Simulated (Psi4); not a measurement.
**SnS (SMILES [S][Sn]): B2PLYP/def2-TZVP (core potential, density fitting for correlation)**

What is the vertical singlet–triplet gap of SnS at B2PLYP/def2-TZVP (core potential, density fitting for correlation)? Input form: a Python script.

The results are computed with Psi4 1.11.

3 further runs of the same task are left out: 1 that didn't finish, 2 set aside as unsound or not needed.

### Step 1. The molecule

SnS: 2 atoms, total charge 0, spin state singlet. SMILES: `[S][Sn]`. Geometry: the measured bond length.

Bond lengths: S1–Sn2 2.209 Å.

### Step 2. A single-point energy at B2PLYP/def2-TZVP (core potential, density fitting for correlation)

The input, job.py:

```python
import psi4

psi4.set_memory('1600 MB')
psi4.set_num_threads(1)
psi4.core.set_output_file('run.log', False)

m = psi4.geometry("""
0 1
S      0.000000     0.000000     0.000000
Sn     0.000000     0.000000     2.209026
units angstrom
symmetry c1
""")

options = {'puream': True, 'e_convergence': 1e-09, 'd_convergence': 1e-08, 'scf_type': 'pk', 'dft_radial_points': 99, 'dft_spherical_points': 590, 'num_frozen_docc': 9}
psi4.set_options(options)

energy_value = psi4.energy("b2plyp/def2-TZVP")
print('E =', round(energy_value, 9))
for k, v in sorted(psi4.core.scalar_variables().items()):
    print(f'{k:45s} {v:18.10f}')
```

Launch:

```bash
python job.py
```

run.log:

```text
=> Loading Basis Set <=

    Name: DEF2-TZVP
    Role: ORBITAL
    Keyword: BASIS

    !!!  WARNING: ECP capability is in beta. Please check occupations closely.  !!!

         ---------------------------------------------------------
                                   SCF
                              RKS Reference
                        1 Threads,   1525 MiB Core
         ---------------------------------------------------------

  ==> Geometry <==

    Molecular point group: c1
    Full point group: C_inf_v

    Geometry (in Angstrom), charge = 0, multiplicity = 1:

       Center              X                  Y                   Z               Mass
    ------------   -----------------  -----------------  -----------------  -----------------
         S            0.000000000000     0.000000000000    -1.743989129739    31.972071174400
         SN           0.000000000000     0.000000000000     0.465036870261   119.902201630000

  Running in c1 symmetry.

  Rotational constants: A = ************  B =      0.13686  C =      0.13686 [cm^-1]
  Rotational constants: A = ************  B =   4103.00293  C =   4103.00293 [MHz]
  Nuclear repulsion =   84.322401889267027

  Charge       = 0
  Multiplicity = 1
  Electrons    = 38
  Nalpha       = 19
  Nbeta        = 19

  ==> Algorithm <==

  SCF Algorithm Type is PK.
  DIIS enabled.
  MOM disabled.
  Fractional occupation disabled.
  Guess Type is SAD.
  Energy threshold   = 1.00e-09
  Density threshold  = 1.00e-08
  Integral threshold = 1.00e-12

  ==> Primary Basis <==

  Basis Set: DEF2-TZVP
    Blend: DEF2-TZVP
    Number of shells: 29
    Number of basis functions: 87
    Number of Cartesian functions: 101
    Spherical Harmonics?: true
    Max angular momentum: 3

  Core potential: DEF2-TZVP
    Number of shells: 4
    Number of ECP primitives: 18
    Number of ECP core electrons: 28
    Max angular momentum: 3

  ==> DFT Potential <==

   => LibXC <=

    Version 7.1.2

   => Composite Functional: B2PLYP <=

    B2PLYP Double Hybrid Exchange-Correlation Functional

    Deriv               =              1
    GGA                 =           TRUE
    Meta                =          FALSE

    Exchange Hybrid     =           TRUE
    MP2 Hybrid          =           TRUE

   => Exchange Functionals <=

    0.4700     XC_GGA_X_B88

   => Exact (HF) Exchange <=

    0.5300               HF

   => Correlation Functionals <=

    0.7300     XC_GGA_C_LYP

   => MP2 Correlation <=

    0.2700       MP2

   => LibXC Density Thresholds  <==

    XC_GGA_C_LYP:  1.00E-14
    XC_GGA_X_B88:  1.00E-15

   => Molecular Quadrature <=

    Radial Scheme          =       TREUTLER
    Pruning Scheme         =           NONE
    Nuclear Scheme         =       TREUTLER

    Blocking Scheme        =         OCTREE
    BS radius alpha        =              1
    Pruning alpha          =              1
    Radial Points          =             99
    Spherical Points       =            590
    Total Points           =         109442
    Total Blocks           =            954
    Max Points             =            256
    Max Functions          =             86
    Weights Tolerance      =       1.00E-15

  ==> Integral Setup <==

  Using in-core PK algorithm.
   Calculation information:
      Number of atoms:                   2
      Number of AO shells:              29
      Number of primitives:             56
      Number of atomic orbitals:       101
      Number of basis functions:        87

      Integral cutoff                 1.00e-12
      Number of threads:                 1

  Performing in-core PK
  Using 14657412 doubles for integral storage.
  We computed 88347 shell quartets total.
  Whereas there are 94830 unique shell quartets.

  ==> DiskJK: Disk-Based J/K Matrices <==

    J tasked:                  Yes
    K tasked:                  Yes
    wK tasked:                  No
    Memory [MiB]:              919
    Schwarz Cutoff:          1E-12

  Cached 100.0% of DFT collocation blocks in 0.220 [GiB].

  Minimum eigenvalue in the overlap matrix is 3.9088413760E-03.
  Reciprocal condition number of the overlap matrix is 9.7188602506E-04.
    Using symmetric orthogonalization.

  ==> Pre-Iterations <==

  SCF Guess: Superposition of Atomic Densities via on-the-fly atomic UHF (no occupation information).

 WARNING: Atomic UHF is not converging! Try casting from a smaller basis or call Rob at CCMST.
   -------------------------
    Irrep   Nso     Nmo
   -------------------------
     A         87      87
   -------------------------
    Total      87      87
   -------------------------

  ==> Iterations <==

                        Total Energy        Delta E     RMS |[F,P]|

   @RKS iter SAD:  -610.56808898321992   -6.10568e+02   0.00000e+00
   @RKS iter   1:  -611.88662335703680   -1.31853e+00   7.40888e-03 ADIIS/DIIS
   @RKS iter   2:  -611.84432559138884    4.22978e-02   7.52244e-03 ADIIS/DIIS
   @RKS iter   3:  -612.03752742809206   -1.93202e-01   2.29122e-03 ADIIS/DIIS
   @RKS iter   4:  -612.06343506225653   -2.59076e-02   3.83964e-04 ADIIS/DIIS
   @RKS iter   5:  -612.06393132153119   -4.96259e-04   8.52020e-05 DIIS
   @RKS iter   6:  -612.06394809770086   -1.67762e-05   2.13260e-05 DIIS
   @RKS iter   7:  -612.06395132092712   -3.22323e-06   5.47940e-06 DIIS
   @RKS iter   8:  -612.06395148054969   -1.59623e-07   1.43101e-06 DIIS
   @RKS iter   9:  -612.06395149355558   -1.30059e-08   3.27878e-07 DIIS
   @RKS iter  10:  -612.06395149466812   -1.11254e-09   7.32696e-08 DIIS
   @RKS iter  11:  -612.06395149476191   -9.37916e-11   1.46096e-08 DIIS
   @RKS iter  12:  -612.06395149476816   -6.25278e-12   4.27202e-09 DIIS
  Energy and wave function converged.

  ==> Post-Iterations <==

   Electrons on quadrature grid:
      Ntotal   =   37.9999996761 ; deviation = -3.239e-07

    Orbital Energies [Eh]
    ---------------------

    Doubly Occupied:

       1A    -90.121714     2A     -8.326785     3A     -6.170628
       4A     -6.170141     5A     -6.170141     6A     -5.439593
       7A     -3.718679     8A     -3.718679     9A     -3.708773
      10A     -1.170615    11A     -1.170615    12A     -1.165638
      13A     -1.161876    14A     -1.161876    15A     -0.756717
      16A     -0.480298    17A     -0.301985    18A     -0.296520
      19A     -0.296520

    Virtual:

      20A     -0.056186    21A     -0.056186    22A      0.044615
      23A      0.124487    24A      0.124487    25A      0.169300
      26A      0.197351    27A      0.204280    28A      0.204280
      29A      0.246622    30A      0.253658    31A      0.253658
      32A      0.381309    33A      0.381309    34A      0.433853
      35A      0.469624    36A      0.469624    37A      0.551631
      38A      0.559104    39A      0.559104    40A      0.755700
      41A      0.755700    42A      0.787150    43A      0.787150
      44A      0.825314    45A      0.825314    46A      0.834244
      47A      0.938232    48A      1.026044    49A      1.026044
      50A      1.045976    51A      1.176501    52A      1.176501
      53A      1.186227    54A      1.186227    55A      1.395055
      56A      1.632083    57A      1.632083    58A      1.697316
      59A      1.697316    60A      1.757718    61A      1.807757
      62A      1.807757    63A      1.846144    64A      1.846144
      65A      1.970201    66A      1.970862    67A      1.970862
      68A      2.167224    69A      2.167224    70A      2.353221
      71A      2.353221    72A      2.362825    73A      2.404340
      74A      2.404340    75A      2.496649    76A      2.496649
      77A      2.783226    78A      3.474649    79A      9.151350
      80A      9.151350    81A      9.433180    82A     18.653972
      83A     36.320568    84A     36.950669    85A     36.950669
      86A     37.250433    87A    112.944384

    Final Occupation by Irrep:
              A
    DOCC [    19 ]
    NA   [    19 ]
    NB   [    19 ]

  @RKS Final Energy:  -612.06395149476816

   => Energetics <=

    Nuclear Repulsion Energy =             84.3224018892670273
    One-Electron Energy =               -1094.8964992600303958
    Two-Electron Energy =                 419.4490083179325097
    DFT Exchange-Correlation Energy =     -20.9388624419371823
    Empirical Dispersion Energy =           0.0000000000000000
    VV10 Nonlocal Energy =                  0.0000000000000000
    Total Energy =                       -612.0639514947680482

Computation Completed

Properties will be evaluated at   0.000000,   0.000000,   0.000000 [a0]

Properties computed using the SCF density matrix

 Multipole Moments:

 ------------------------------------------------------------------------------------
     Multipole            Electronic (a.u.)      Nuclear  (a.u.)        Total (a.u.)
 ------------------------------------------------------------------------------------

 L = 1.  Multiply by 2.5417464519 to convert [e a0] to [Debye]
 Dipole X            :          0.0000005            0.0000000            0.0000005
 Dipole Y            :         -0.0000002            0.0000000           -0.0000002
 Dipole Z            :         34.8665137          -33.3971580            1.4693557
 Magnitude           :                                                    1.4693557

 ------------------------------------------------------------------------------------

	total time  =          5 seconds =       0.08 minutes

   => Loading Basis Set <=

    Name: (DEF2-TZVP AUX)
    Role: RIFIT
    Keyword: DF_BASIS_MP2

	 --------------------------------------------------------
	                          DF-MP2
	      2nd-Order Density-Fitted Moller-Plesset Theory
	              RMP2 Wavefunction,   1 Threads

	 --------------------------------------------------------

   => Auxiliary Basis Set <=

  Basis Set: (DEF2-TZVP AUX)
    Blend: DEF2-TZVP-RI
    Number of shells: 67
    Number of basis functions: 297
    Number of Cartesian functions: 410
    Spherical Harmonics?: true
    Max angular momentum: 5

	 --------------------------------------------------------
	                 NBF =    87, NAUX =   297
	 --------------------------------------------------------
	   CLASS    FOCC     OCC    AOCC    AVIR     VIR    FVIR
	   PAIRS       9      19      10      68      68       0
	 --------------------------------------------------------

	-----------------------------------------------------------
	 ==================> DF-MP2 Energies <====================
	-----------------------------------------------------------
	 Reference Energy          =    -612.0639514947681619 [Eh]
	 Singles Energy            =      -0.0000000000000000 [Eh]
	 Same-Spin Energy          =      -0.1836418565664677 [Eh]
	 Opposite-Spin Energy      =      -0.3961177670955076 [Eh]
	 Correlation Energy        =      -0.5797596236619753 [Eh]
	 Total Energy              =    -612.6437111184301330 [Eh]
	-----------------------------------------------------------
	 ================> DF-SCS-MP2 Energies <==================
	-----------------------------------------------------------
	 SCS Same-Spin Scale       =       0.3333333333333333 [-]
	 SCS Opposite-Spin Scale   =       1.2000000000000000 [-]
	 SCS Same-Spin Energy      =      -0.0612139521888226 [Eh]
	 SCS Opposite-Spin Energy  =      -0.4753413205146091 [Eh]
	 SCS Correlation Energy    =      -0.5365552727034316 [Eh]
	 SCS Total Energy          =    -612.6005067674716429 [Eh]
	-----------------------------------------------------------

    B2PLYP Energy Summary
    ---------------------
    DFT Reference Energy                  =  -612.0639514947681619
    Scaled MP2 Correlation                =    -0.1565350983887333
    @Final double-hybrid DFT total energy =  -612.2204865931569202

	total time  =          0 seconds =       0.00 minutes
```

The script printed:

```text
E = -612.220486593
B2PLYP DOUBLE-HYBRID CORRECTION ENERGY             -0.1565350984
B2PLYP TOTAL ENERGY                              -612.2204865932
CURRENT ENERGY                                   -612.2204865932
CURRENT REFERENCE ENERGY                         -612.0639514948
DD SOLVATION ENERGY                                 0.0000000000
DFT FUNCTIONAL TOTAL ENERGY                      -612.0639514948
DFT TOTAL ENERGY                                 -612.2204865932
DFT VV10 ENERGY                                     0.0000000000
DFT XC ENERGY                                     -20.9388624419
DOUBLE-HYBRID CORRECTION ENERGY                    -0.1565350984
GRID ELECTRONS ALPHA                               18.9999998380
GRID ELECTRONS BETA                                18.9999998380
GRID ELECTRONS TOTAL                               37.9999996761
NUCLEAR REPULSION ENERGY                           84.3224018893
ONE-ELECTRON ENERGY                             -1094.8964992600
PCM POLARIZATION ENERGY                             0.0000000000
PE ENERGY                                           0.0000000000
SCF ITERATION ENERGY                             -612.0639514948
SCF ITERATIONS                                     12.0000000000
SCF TOTAL ENERGY                                 -612.0639514948
TWO-ELECTRON ENERGY                               419.4490083179
XC GRID RADIAL POINTS                              99.0000000000
XC GRID SPHERICAL POINTS                          590.0000000000
XC GRID TOTAL POINTS                           109442.0000000000
```

Wall time 6.3 s (1 thread of Intel Xeon 6975P-C (Granite Rapids), shared host); peak memory 0.56 GiB.

[end of part 1 of 2]
